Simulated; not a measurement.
# Rb3Mn: a trial structure relaxed

Aim: relax Rb3Mn from this start, Ni3Sn (D0_19) type (P6_3/mmc, No. 194), and see where it ends.

Method: DFT PBE, scalar-relativistic, plane waves, PAW.

## Step 1: Starting point

The structure is hexagonal, space group P6_3/mmc (No. 194). The conventional cell has a = 7.352 Å, b = 7.352 Å, c = 5.901 Å, α = 90.00°, β = 90.00°, γ = 120.00°. Rb (site symmetry mm2) is surrounded by 4 Mn at 3.63 to 3.68 Å and 8 Rb at 3.64 to 3.68 Å. Around Mn (site symmetry -6m2) lie 12 Rb at 3.63 to 3.68 Å.

As a file:

```cif
data_structure
_symmetry_space_group_name_H-M 'P6_3/mmc'
_symmetry_Int_Tables_number 194
_cell_length_a 7.3517
_cell_length_b 7.3517
_cell_length_c 5.9009
_cell_angle_alpha 90.000
_cell_angle_beta 90.000
_cell_angle_gamma 120.000
_cell_volume 276.20
loop_
_atom_site_label
_atom_site_type_symbol
_atom_site_symmetry_multiplicity
_atom_site_Wyckoff_symbol
_atom_site_fract_x
_atom_site_fract_y
_atom_site_fract_z
_atom_site_occupancy
Rb1 Rb 6 h 0.83300 0.66600 0.25000 1
Mn1 Mn 2 c 0.33333 0.66667 0.25000 1
```

## Step 2: Probe: one point at the start

input.yaml

```yaml
crystal:
  lattice:
    - [7.3517426882, 0.0, 0.0]
    - [-3.6758713441, 6.3667959301, 0.0]
    - [0.0, 0.0, 5.9009078247]
  atoms:
    - { symbol: Rb, position: [0.833, 0.666, 0.25] }
    - { symbol: Rb, position: [0.167, 0.833, 0.75] }
    - { symbol: Rb, position: [0.334, 0.167, 0.25] }
    - { symbol: Rb, position: [0.167, 0.334, 0.75] }
    - { symbol: Rb, position: [0.833, 0.167, 0.25] }
    - { symbol: Rb, position: [0.666, 0.833, 0.75] }
    - { symbol: Mn, position: [0.3333333333, 0.6666666667, 0.25], spin: 4.0 }
    - { symbol: Mn, position: [0.6666666667, 0.3333333333, 0.75], spin: 4.0 }
basis:
  ecutwfc: 420
kpoints:
  mp_grid: { grid: [3, 3, 4] }
hamiltonian:
  xc: pbe
scf:
  occupations: { method: gaussian, width: 0.1 }
  lower_state_search: "off"
output:
  forces: true
  stress: true
  eigenvalues: true
  populations: true
magnetization:
  spin_polarized: true
```

Run with:

```sh
dft run input.yaml --threads 1 --pin off --max-ram 2560MiB --backend cpu --events-out ev --progress --plain --runs-dir out
```

What it wrote:

```text
[... 42 lines left out ...]
SCF 1 converged in 11 iterations: F = -27393.223305 eV  dr2 = 2.40e-8
SCF converged after 11 iterations
Magnetization: 7.8945 μB (45.9472 up, 38.0528 down)
Absolute magnetization: 9.6889 μB (∫|ρ↑−ρ↓|, with the PAW one-centre terms)
Spin contamination: 0.8588 ħ² per cell (⟨S²⟩ above its minimum at these occupations)
Per-site moments (μB) at R_I (Å): [(-0.06021821371716292, 1.498186729463299), (-0.06021821371716375, 1.4981867294632987), (-0.060218213717162634, 1.498186729463299), (-0.06021821371716285, 1.498186729463299), (-0.060218213717163654, 1.4981867294632984), (-0.06021821371716432, 1.4981867294632991), (4.331922263764136, 1.4981867294632987), (4.331922263764134, 1.4981867294632984)]
Free energy (F): -27393.223305 eV
Harris-Foulkes:  -27393.223305 eV  (|F-HF|=1.47e-8)
Internal energy: -27393.185285 eV  (E = F + TS)
E sigma→0 (E₀):  -27393.204295 eV
Entropy (-TS):   -0.038019 eV (-4.752 meV/atom)
Fermi energy:    7.529086 eV
--- Per-component energies (eV) ---
  E_band       = -1111.528898
  E_kinetic    = 1759.652286
  E_local      = -8681.682123  (includes V_loc(G=0)·N_el)
  E_nonlocal   = 1550.549930
  E_hartree    = 3102.302546
  E_xc         = -1005.523246
  E_vxc        = -1105.661717  (∫ρ·V_xc dr)
  E_paw        = -18321.241771  (= ΣΔE_a)
  E_vpaw       = -838.992719  (= ΣTr[D̂ρ^β])
  E_aug_tail   = -0.000025  (compensation charges beyond the density's cutoff)
  E_ewald      = -5797.242882
  E_smearing   = -0.038019  (= −TS)
  E_closure    = 0.000000  (closes the sum)
  Σ components = -27393.223305   (vs F -27393.223305, Δ=0.00e0)
--- Forces (eV/Å), atoms counted from 1 ---
  atom   1  Rb    -0.00000000    -0.42465521    -0.00000000
  atom   2  Rb     0.36776220    -0.21232761    -0.00000000
  atom   3  Rb     0.36776220     0.21232761     0.00000000
  atom   4  Rb     0.00000000     0.42465521     0.00000000
  atom   5  Rb    -0.36776220     0.21232761     0.00000000
  atom   6  Rb    -0.36776220    -0.21232761    -0.00000000
  atom   7  Mn     0.00000000    -0.00000000     0.00000000
  atom   8  Mn    -0.00000000     0.00000000    -0.00000000
  max |Σ_I F_I| component: 5.55e-17 eV/Å
--- Stress (GPa, compression-positive) ---
        6.634838       0.000000       0.000000
        0.000000       6.634838       0.000000
        0.000000       0.000000       7.247382
  P = ⅓ Tr σ = 6.8390 GPa (68.390 kbar)
--- Band table (eV; the first three rows and the last of 18) ---
  k-point 0 ↑: bands = ["-74.1995", "-74.1995", "-42.9598", "-42.9598", "-42.9597", "-42.9597", "-42.9419", "-42.9419", "-21.1894", "-21.0413", "-21.0413", "-21.0279", "-20.9640", "-20.9640", "-6.0671", "-5.8884", "-5.7575", "-5.5157", "-5.5157", "-5.4391", "-5.4391", "-5.4266", "-5.4266", "-5.0525", "-4.9260", "-4.9260", "-4.8074", "-4.8074", "-4.7824", "-4.7824", "-4.7783", "-4.6824", "3.5919", "4.4327", "4.4677", "4.4677", "4.4807", "4.5043", "4.5043", "4.5542", "4.5542", "4.6543", "4.6543", "4.9383", "7.5280", "7.8447", "8.2692", "8.2692", "8.2928", "8.2928", "8.7069", "9.0723", "9.5849", "9.5849", "9.8396", "10.0947"]
  k-point 1 ↑: bands = ["-74.1995", "-74.1995", "-42.9598", "-42.9598", "-42.9597", "-42.9597", "-42.9419", "-42.9419", "-21.1661", "-21.0520", "-21.0300", "-21.0300", "-20.9754", "-20.9754", "-6.0435", "-5.9375", "-5.6922", "-5.6922", "-5.6058", "-5.5521", "-5.5521", "-5.1590", "-5.1590", "-5.0008", "-4.9399", "-4.9129", "-4.9129", "-4.8101", "-4.8101", "-4.7508", "-4.7508", "-4.7393", "3.9359", "4.4370", "4.4665", "4.4665", "4.4761", "4.4761", "4.4967", "4.5831", "4.5831", "4.6327", "4.6327", "4.8229", "7.1520", "7.7240", "8.3359", "8.3436", "8.3436", "8.6547", "8.6547", "9.4279", "9.4279", "9.6708", "9.7645", "9.7645"]
  k-point 2 ↑: bands = ["-74.1995", "-74.1995", "-42.9597", "-42.9597", "-42.9597", "-42.9597", "-42.9419", "-42.9419", "-21.1094", "-21.1094", "-21.0027", "-21.0027", "-21.0027", "-21.0027", "-5.9920", "-5.9920", "-5.7064", "-5.7064", "-5.7064", "-5.7064", "-5.2884", "-5.2884", "-4.9368", "-4.9368", "-4.9368", "-4.9368", "-4.8727", "-4.8727", "-4.7854", "-4.7854", "-4.7854", "-4.7854", "4.4138", "4.4138", "4.4697", "4.4697", "4.4697", "4.4697", "4.5990", "4.5990", "4.5990", "4.5990", "4.6206", "4.6206", "6.8839", "6.8839", "8.6733", "8.6733", "8.6733", "8.6733", "9.5523", "9.5523", "9.5999", "9.5999", "9.5999", "9.5999"]
  k-point 8 ↓: bands = ["-69.9096", "-69.9096", "-38.7433", "-38.7433", "-38.7433", "-38.7433", "-38.7353", "-38.7353", "-21.0825", "-21.0825", "-21.0784", "-21.0784", "-21.0259", "-21.0259", "-5.7296", "-5.7296", "-5.7178", "-5.7178", "-5.6797", "-5.6797", "-5.3410", "-5.3410", "-5.2141", "-5.2141", "-5.0490", "-5.0490", "-5.0339", "-5.0339", "-4.8818", "-4.8818", "-4.8112", "-4.8112", "5.8120", "5.8120", "6.8738", "6.8738", "7.2476", "7.2476", "7.8167", "7.8167", "7.9373", "7.9373", "8.0899", "8.0899", "8.1459", "8.1459", "8.1896", "8.1896", "8.4081", "8.4081", "9.1090", "9.1090", "10.1492", "10.1492", "10.4406", "10.4406"]
--- Löwdin populations: 8 sites ---
  site symbol       q [e]    m [muB]
     0     Rb      8.7625    -0.1082
     1     Rb      8.7625    -0.1082
     2     Rb      8.7625    -0.1082
     3     Rb      8.7625    -0.1082
     4     Rb      8.7625    -0.1082
     5     Rb      8.7625    -0.1082
     6     Mn     15.1040     4.4129
     7     Mn     15.1040     4.4129
  spilling = 0.014486 (of n_electrons = 84.000000)
```

Wall time 21 s (1 thread of Arm Neoverse V2, shared host); peak memory 0.63 GiB.

Site by site:

| atom | moment in the atom's sphere (μB) | Löwdin electrons |
| --- | --- | --- |
| Rb1 | -0.06 | 8.76 |
| Rb2 | -0.06 | 8.76 |
| Rb3 | -0.06 | 8.76 |
| Rb4 | -0.06 | 8.76 |
| Rb5 | -0.06 | 8.76 |
| Rb6 | -0.06 | 8.76 |
| Mn7 | 4.33 | 15.10 |
| Mn8 | 4.33 | 15.10 |

The Löwdin counts miss 1.22 of the 84 electrons, which the atomic orbitals do not span, so they are no charges.

The probe gives pressure 6.8 GPa, largest force 0.42 eV/Å, gap on this mesh none (metal). With stress or forces this large, a rough relaxation on a coarse mesh goes ahead of the careful one.

(Continued in part 2 of 3.)
